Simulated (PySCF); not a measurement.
# [CuBr2]− (SMILES [Br][Cu-][Br]) at r2SCAN/ccECP-aug-cc-pVDZ (core potential)

What is the vertical ionisation energy of [CuBr2]− at r2SCAN/ccECP-aug-cc-pVDZ (core potential)? The job is set up through a Python script.

The results are computed with PySCF 2.14.0.

2 further runs of the same task are left out: 1 that didn't finish, 1 set aside as unsound or not needed.

### Step 1. Starting point

[CuBr2]−: 3 atoms, total charge -1, spin state singlet. SMILES: `[Br][Cu-][Br]`. The shape comes from GFN2-xTB, which is rough for such elements, and wasn't checked as a minimum.

Bond lengths: Cu1–Br2 2.274 Å, Cu1–Br3 2.275 Å. Angles: Br2–Cu1–Br3 180.0°.

### Step 2. The energy at r2SCAN/ccECP-aug-cc-pVDZ (core potential)

The input, input.py:

```python
from pyscf import gto, dft

system = gto.M(
    atom=[
    ('Cu', (-0.000230, -0.000140, 0.000250)),
    ('Br', (-0.015800, -0.019970, 2.274020)),
    ('Br', (0.016030, 0.020100, -2.274270)),
],
    charge=-1,
    verbose=3,
    basis='ccecp-aug-cc-pvdz',
    spin=0,
    ecp='ccecp',
    max_memory=1860,
)

mf = dft.RKS(system, xc='r2scan')
mf.conv_tol = 1e-10
mf.grids.level = 4
mf.kernel()
if not mf.converged:
    mf = mf.newton().run(mf.mo_coeff, mf.mo_occ)

energy = mf.e_tot
print('E = %.10f Eh' % energy)
```

On the command line:

```bash
$ OMP_NUM_THREADS=1 python input.py
```

The log of the run:

```text
converged SCF energy = -223.397426497432
E = -223.3974264974 Eh
```

Wall time 72 s (1 thread of Arm Neoverse V1, shared host); peak memory 0.52 GiB.

### Step 3. Doublet neutral CuBr2

The input, input.py:

```python
from pyscf import gto, dft

molecule = gto.M(
    atom='''
Cu    -0.000230    -0.000140     0.000250
Br    -0.015800    -0.019970     2.274020
Br     0.016030     0.020100    -2.274270
''',
    verbose=4,
    max_memory=1860,
    ecp={'Cu': 'ccecp', 'Br': 'ccecp'},
    spin=1,
    basis='ccecp-aug-cc-pvdz',
)

mf = dft.UKS(molecule, xc='r2scan')
mf.conv_tol = 1e-10
mf.grids.level = 4
mf.kernel()
if not mf.converged:
    mf = mf.newton().run(mf.mo_coeff, mf.mo_occ)

etot = mf.e_tot
print(f'total energy: {etot:.8f} hartree')
```

On the command line:

```bash
$ OMP_NUM_THREADS=1 python input.py
```

The log of the run:

```text
PySCF version 2.14.0

[INPUT] num. atoms = 3
[INPUT] num. electrons = 33
[INPUT] charge = 0
[INPUT] spin (= nelec alpha-beta = 2S) = 1
[INPUT] symmetry False subgroup None
[INPUT] Mole.unit = angstrom
[INPUT] Symbol           X                Y                Z      unit          X                Y                Z       unit  Magmom
[INPUT]  1 Cu    -0.000230000000  -0.000140000000   0.000250000000 AA   -0.000434637009  -0.000264561657   0.000472431531 Bohr   0.0
[INPUT]  2 Br    -0.015800000000  -0.019970000000   2.274020000000 AA   -0.029857672768  -0.037737830708   4.297275001783 Bohr   0.0
[INPUT]  3 Br     0.016030000000   0.020100000000  -2.274270000000 AA    0.030292309777   0.037983495104  -4.297747433315 Bohr   0.0

nuclear repulsion = 67.5929865499622
number of shells = 32
number of NR pGTOs = 406
number of NR cGTOs = 98
basis = ccecp-aug-cc-pvdz
ecp = {'Cu': 'ccecp', 'Br': 'ccecp'}

[... 37 lines left out ...]
[... the frontier-level lines of each cycle are left out ...]
[... 3 lines left out ...]
[... 3 lines left out ...]
[... 4 lines left out ...]
[... 1 line left out ...]
[... 4 lines left out ...]
[... 1 line left out ...]
[... 13 lines left out ...]
[... 9 lines left out ...]
[... 90 lines left out ...]
converged SCF energy = -223.258603950375  <S^2> = 0.75320833  2S+1 = 2.0032058
total energy: -223.25860395 hartree
```

Wall time 2.4 min (1 thread of Arm Neoverse V1, shared host); peak memory 0.53 GiB.

### Step 4. Summary of results

At r2SCAN/ccECP-aug-cc-pVDZ (core potential):

| quantity | value |
| --- | --- |
| singlet [CuBr2]−: total energy | -223.39743 Eh |
| singlet [CuBr2]−: HOMO energy | -0.70 eV |
| singlet [CuBr2]−: LUMO energy | 2.65 eV |
| singlet [CuBr2]−: HOMO–LUMO gap (to an unbound level, set by the basis) | 3.36 eV |
| doublet neutral CuBr2: total energy | -223.25860 Eh |
| doublet neutral CuBr2: dipole moment | 0.00 D |
| doublet neutral CuBr2: HOMO energy (highest over α and β) | -7.17 eV |
| doublet neutral CuBr2: LUMO energy (lowest over α and β) | -6.79 eV |
| doublet neutral CuBr2: ⟨S²⟩ | 0.753 |
| vertical detachment energy (to the doublet neutral) | 3.778 eV |

What this shows: Removing an electron at fixed nuclei costs 3.78 eV (87 kcal/mol). −ε(HOMO) before ionisation, 0.70 eV, is 3.08 eV below this ionisation energy. Mulliken charges (singlet [CuBr2]−) run from -0.54 on Cu1 to -0.23 on Br2; in a basis this large or diffuse they mean little.
